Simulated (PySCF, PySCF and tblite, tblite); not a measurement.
# C₆H₁₂O₂: conformers and averaged spectra, part 2 of 2

PySCF and tblite. Atoms count from 0. The steps go on from the part before.

## Step 6: Shieldings, conformer 1: OLYP/6-31G*

Job settings and geometry (Å):

```
{"job": {"xc": "OLYP", "basis": "6-31G*", "kind": "nmr", "pop": false}, "charge": 0, "multiplicity": 1}
C      1.800646     1.172301    -0.504872
C      1.147852    -0.083453     0.075566
C      2.015131    -1.313325    -0.171515
O     -0.114260    -0.344318    -0.535741
C     -1.184524     0.387806    -0.027650
C     -2.535433    -0.008487    -0.632162
O     -3.074748    -0.271843     0.663868
C     -1.808799    -0.089704     1.300372
H      2.781420     1.317140    -0.060727
H      1.198619     2.055404    -0.304818
H      1.909262     1.062600    -1.580925
H      0.999568     0.049228     1.159130
H      2.141928    -1.459018    -1.240542
H      1.536460    -2.196544     0.242001
H      2.989073    -1.185494     0.292077
H     -0.989596     1.467379    -0.049151
H     -2.473231    -0.914039    -1.241080
H     -3.087969     0.769466    -1.161609
H     -1.857847     0.634647     2.116461
H     -1.398701    -1.039070     1.658281
```

The log of the run:

```text
coarse grid: 16128 points
cycle   1  E = -386.0068510631  dE =  8.039e-01  |g| = 9.021e-01  |ddm| = 3.983e+00
cycle   2  E = -385.5819330142  dE =  4.249e-01  |g| = 1.682e+00  |ddm| = 3.297e+00
cycle   3  E = -386.1763542339  dE = -5.944e-01  |g| = 2.174e-01  |ddm| = 2.439e+00
cycle   4  E = -386.1861704759  dE = -9.816e-03  |g| = 6.651e-02  |ddm| = 2.359e-01
cycle   5  E = -386.1871824840  dE = -1.012e-03  |g| = 1.175e-02  |ddm| = 6.285e-02
cycle   6  E = -386.1872046172  dE = -2.213e-05  |g| = 6.952e-03  |ddm| = 1.840e-02
cycle   7  E = -386.1872139945  dE = -9.377e-06  |g| = 1.231e-03  |ddm| = 7.243e-03
final grid: 154128 points
cycle   8  E = -386.0925557769  dE =  4.158e-05  |g| = 3.208e-02  |ddm| = 5.236e-02
cycle   9  E = -386.0919740648  dE =  5.817e-04  |g| = 6.380e-02  |ddm| = 7.438e-02
cycle  10  E = -386.0927532858  dE = -7.792e-04  |g| = 3.427e-03  |ddm| = 5.251e-02
cycle  11  E = -386.0927563399  dE = -3.054e-06  |g| = 4.377e-04  |ddm| = 4.721e-03
cycle  12  E = -386.0927563825  dE = -4.262e-08  |g| = 1.374e-04  |ddm| = 5.663e-04
cycle  13  E = -386.0927563861  dE = -3.624e-09  |g| = 4.767e-05  |ddm| = 1.668e-04
cycle  14  E = -386.0927563865  dE = -4.077e-10  |g| = 1.229e-05  |ddm| = 5.306e-05
converged SCF energy = -386.0927563865

GIAO shielding tensors (ppm)
atom      isotropic    diamagn.    paramagn.     s11        s22        s33       span
  0 C      172.665     249.644     -76.979    155.149    171.565    191.281     36.131
  1 C      123.493     238.303    -114.810     94.410    114.166    161.903     67.493
  2 C      167.199     249.208     -82.009    149.960    161.635    190.001     40.041
  3 O      249.422     391.019    -141.597    219.375    256.413    272.478     53.103
  4 C      123.972     234.585    -110.613     94.978    122.087    154.852     59.874
  5 C      116.863     250.356    -133.493     91.278     98.424    160.886     69.607
  6 O      331.659     392.927     -61.268    276.915    339.584    378.479    101.563
  7 C      114.970     250.318    -135.347     92.929     97.446    154.537     61.608
  8 H       31.741      30.525       1.216     27.754     29.969     37.501      9.747
  9 H       30.927      30.974      -0.047     25.992     30.669     36.119     10.126
 10 H       31.785      30.827       0.958     29.164     29.900     36.291      7.127
 11 H       28.715      31.077      -2.362     26.224     29.022     30.899      4.675
 12 H       31.280      30.782       0.498     28.676     29.699     35.466      6.790
 13 H       31.079      30.717       0.362     27.040     29.607     36.589      9.549
 14 H       31.518      30.341       1.177     27.550     29.812     37.192      9.642
 15 H       27.483      29.559      -2.076     22.487     27.725     32.236      9.749
 16 H       27.718      30.272      -2.554     24.608     27.804     30.743      6.135
 17 H       27.768      29.574      -1.806     24.948     26.881     31.474      6.526
 18 H       27.732      30.269      -2.537     24.477     27.856     30.863      6.386
 19 H       27.775      30.867      -3.093     24.154     28.322     30.847      6.693
```

Run time: 19 s. Hardware: 1 thread of Intel Xeon 6975P-C, shared host; peak memory 0.64 GiB.

Key values: HOMO -5.16 eV, LUMO 1.45 eV; dipole 2.29 D.

## Step 7: Shieldings, conformer 2: OLYP/6-31G*

Job settings and geometry (Å):

```
{"job": {"xc": "OLYP", "basis": "6-31G*", "kind": "nmr", "pop": false}, "charge": 0, "multiplicity": 1}
C      1.802999    -0.630340     0.846069
C      0.961565    -0.055761    -0.293114
C      1.840121     0.678442    -1.305500
O      0.019832     0.872748     0.255526
C     -1.336261     0.627349     0.084845
C     -1.909024     0.333070    -1.317398
O     -2.478985    -0.894269    -0.857344
C     -1.937203    -0.744330     0.456772
H      1.169857    -1.141951     1.567019
H      2.320403     0.176576     1.357676
H      2.534403    -1.332981     0.455860
H      0.433983    -0.872935    -0.799688
H      2.358079     1.496141    -0.811855
H      1.233419     1.092253    -2.107404
H      2.572002    -0.002840    -1.730991
H     -1.828911     1.464500     0.584902
H     -1.167000     0.168302    -2.103202
H     -2.668912     1.032265    -1.673881
H     -2.714813    -0.728151     1.223917
H     -1.210703    -1.527408     0.689611
```

The log of the run:

```text
coarse grid: 16128 points
cycle   1  E = -386.0008714875  dE =  7.934e-01  |g| = 9.013e-01  |ddm| = 3.984e+00
cycle   2  E = -385.5989391628  dE =  4.019e-01  |g| = 1.653e+00  |ddm| = 3.143e+00
cycle   3  E = -386.1686052247  dE = -5.697e-01  |g| = 2.256e-01  |ddm| = 2.296e+00
cycle   4  E = -386.1792883284  dE = -1.068e-02  |g| = 6.299e-02  |ddm| = 2.340e-01
cycle   5  E = -386.1801767792  dE = -8.885e-04  |g| = 1.294e-02  |ddm| = 6.044e-02
cycle   6  E = -386.1801984496  dE = -2.167e-05  |g| = 8.570e-03  |ddm| = 2.055e-02
cycle   7  E = -386.1802128856  dE = -1.444e-05  |g| = 1.096e-03  |ddm| = 9.058e-03
cycle   8  E = -386.1802131199  dE = -2.343e-07  |g| = 4.036e-04  |ddm| = 1.509e-03
final grid: 154128 points
cycle   9  E = -386.0880765277  dE = -5.333e-06  |g| = 3.099e-02  |ddm| = 5.750e-02
cycle  10  E = -386.0875181194  dE =  5.584e-04  |g| = 6.219e-02  |ddm| = 7.226e-02
cycle  11  E = -386.0882638403  dE = -7.457e-04  |g| = 3.285e-03  |ddm| = 5.063e-02
cycle  12  E = -386.0882666052  dE = -2.765e-06  |g| = 5.378e-04  |ddm| = 4.580e-03
cycle  13  E = -386.0882666726  dE = -6.740e-08  |g| = 1.293e-04  |ddm| = 6.703e-04
cycle  14  E = -386.0882666756  dE = -2.962e-09  |g| = 6.709e-05  |ddm| = 1.765e-04
cycle  15  E = -386.0882666764  dE = -8.116e-10  |g| = 1.806e-05  |ddm| = 7.071e-05
converged SCF energy = -386.0882666764

GIAO shielding tensors (ppm)
atom      isotropic    diamagn.    paramagn.     s11        s22        s33       span
  0 C      166.855     249.569     -82.714    151.098    160.150    189.317     38.219
  1 C      126.275     239.983    -113.708     95.543    119.954    163.328     67.785
  2 C      166.872     249.276     -82.403    151.138    160.148    189.331     38.193
  3 O      260.564     391.272    -130.709    239.318    253.248    289.125     49.807
  4 C      120.395     234.539    -114.144     93.283    115.494    152.408     59.126
  5 C      116.893     250.607    -133.715     84.465     98.580    167.634     83.169
  6 O      325.910     392.835     -66.925    271.084    341.746    364.899     93.815
  7 C      116.885     250.168    -133.283     84.468     98.566    167.622     83.154
  8 H       31.217      31.070       0.147     26.993     30.446     36.212      9.219
  9 H       31.283      30.978       0.305     28.631     29.699     35.519      6.888
 10 H       31.375      30.708       0.667     27.479     29.352     37.294      9.815
 11 H       27.758      31.726      -3.968     25.487     28.794     28.993      3.506
 12 H       31.283      30.682       0.601     28.631     29.697     35.522      6.892
 13 H       31.217      30.646       0.571     26.995     30.438     36.217      9.222
 14 H       31.377      30.372       1.005     27.480     29.356     37.295      9.814
 15 H       27.387      28.905      -1.518     22.318     27.086     32.757     10.438
 16 H       27.501      30.872      -3.371     24.059     28.106     30.338      6.279
 17 H       27.763      29.612      -1.850     24.850     26.869     31.568      6.719
 18 H       27.762      29.889      -2.127     24.850     26.870     31.566      6.716
 19 H       27.500      31.134      -3.634     24.053     28.112     30.336      6.282
```

Run time: 20 s. Hardware: 1 thread of Intel Xeon 6975P-C, shared host; peak memory 0.64 GiB.

In short: HOMO -5.25 eV, LUMO 1.61 eV; dipole 1.02 D.

## Step 8: Boltzmann average: properties at OLYP/6-31G*

Job settings and geometry (Å):

```
{"job": {"study": "conf", "smiles": "CC(C)OC1COC1", "search": {"seed": 2469, "n_embed": 90, "ff_keep": 18, "window": 3.0, "nmax": 10, "temps": [200, 250, 298.15, 350, 400], "t_ref": 298.15, "order": 0.001}, "level": {"nmr": {"xc": "OLYP", "basis": "6-31G*"}, "change": "OLYP/6-31G*", "top": 4}, "kind": "conf"}, "charge": 0, "multiplicity": 1}
C      1.800646     1.172301    -0.504872
C      1.147852    -0.083453     0.075566
C      2.015131    -1.313325    -0.171515
O     -0.114260    -0.344318    -0.535741
C     -1.184524     0.387806    -0.027650
C     -2.535433    -0.008487    -0.632162
O     -3.074748    -0.271843     0.663868
C     -1.808799    -0.089704     1.300372
H      2.781420     1.317140    -0.060727
H      1.198619     2.055404    -0.304818
H      1.909262     1.062600    -1.580925
H      0.999568     0.049228     1.159130
H      2.141928    -1.459018    -1.240542
H      1.536460    -2.196544     0.242001
H      2.989073    -1.185494     0.292077
H     -0.989596     1.467379    -0.049151
H     -2.473231    -0.914039    -1.241080
H     -3.087969     0.769466    -1.161609
H     -1.857847     0.634647     2.116461
H     -1.398701    -1.039070     1.658281
```

The log of the run:

```text
conformer  sym    E(xTB)   E(DFT)   G(298.15 K)  weight  dipole/D
    1     C1      0.000    0.000    0.000   0.9677    2.288
    2     Cs      0.193    1.207    2.014   0.0323    1.022

mean shielding (ppm) by class
class atoms           200 K      250 K   298.15 K      350 K      400 K
  0 C  0,2          169.899    169.867    169.833    169.794    169.758
  1 C  1            123.523    123.551    123.583    123.618    123.651
  2 O  3            249.541    249.656    249.782    249.921    250.053
  3 C  4            123.934    123.897    123.857    123.812     123.77
  4 C  5,7          115.927    115.937    115.948     115.96    115.972
  5 O  6            331.598    331.539    331.474    331.402    331.334
  6 H  8,9,10        31.387     31.386     31.385     31.384     31.383
  7 H  11            28.705     28.695     28.684     28.672     28.661
  8 H  15            27.482     27.481      27.48     27.478     27.477
  9 H  16,19         27.744     27.741     27.738     27.735     27.732
 10 H  17,18          27.75      27.75      27.75      27.75     27.751
```

Run time: 39 s. Hardware: 1 thread of Intel Xeon 6975P-C, shared host. This counts the runs that the step sums up.

Against the first level, at 298 K (shieldings, ppm; largest changes first):

| atoms | CAM-B3LYP/pcSseg-1 in dichloromethane | OLYP/6-31G* | change |
| --- | --- | --- | --- |
| O6 | 350.4 | 331.5 | -18.9 |
| C5, C7 | 101.5 | 115.9 | +14.4 |
| C4 | 112.3 | 123.9 | +11.5 |
| C1 | 112.3 | 123.6 | +11.3 |
| C0, C2 | 161.5 | 169.8 | +8.3 |
| O3 | 246.9 | 249.8 | +2.8 |
| H17, H18 | 26.76 | 27.75 | +0.99 |
| H16, H19 | 26.86 | 27.74 | +0.87 |
| H8, H9, H10 and 3 more | 30.58 | 31.39 | +0.80 |
| H15 | 26.73 | 27.48 | +0.75 |

Weights: from CAM-B3LYP/pcSseg-1 in dichloromethane energies 1: 98 %, 2: 2 %; from OLYP/6-31G* energies 1: 97 %, 2: 3 % (with a dispersion term where the level has one and the same thermal terms, so they don't follow from the SCF energies alone). Times: 66 s and 39 s.

## Step 9: Summary of results

The summary covers parts 1 to 2.

```
                                                   quantity                                                value
                                                 conformers  2; the first in weight is no. 1 (C1), 98 % at 298 K
                                    root-mean-square dipole                                               3.22 D
averaged 13C shifts (CAM-B3LYP/pcSseg-1 in dichloromethane)                           84.3, 73.6, 73.5, 24.4 ppm
 averaged 1H shifts (CAM-B3LYP/pcSseg-1 in dichloromethane)                     5.02, 5.00, 4.89, 3.43, 1.18 ppm
```

**Reading.** At 298 K conformer 1 holds 98 % of the ensemble (99 % at 200 K, 96 % at 400 K). Between CAM-B3LYP/pcSseg-1 in dichloromethane and OLYP/6-31G*, O6 changes most, by 18.9 ppm of raw shielding; the energies behind both averages, dispersion terms included where typed, rank the same conformer first.
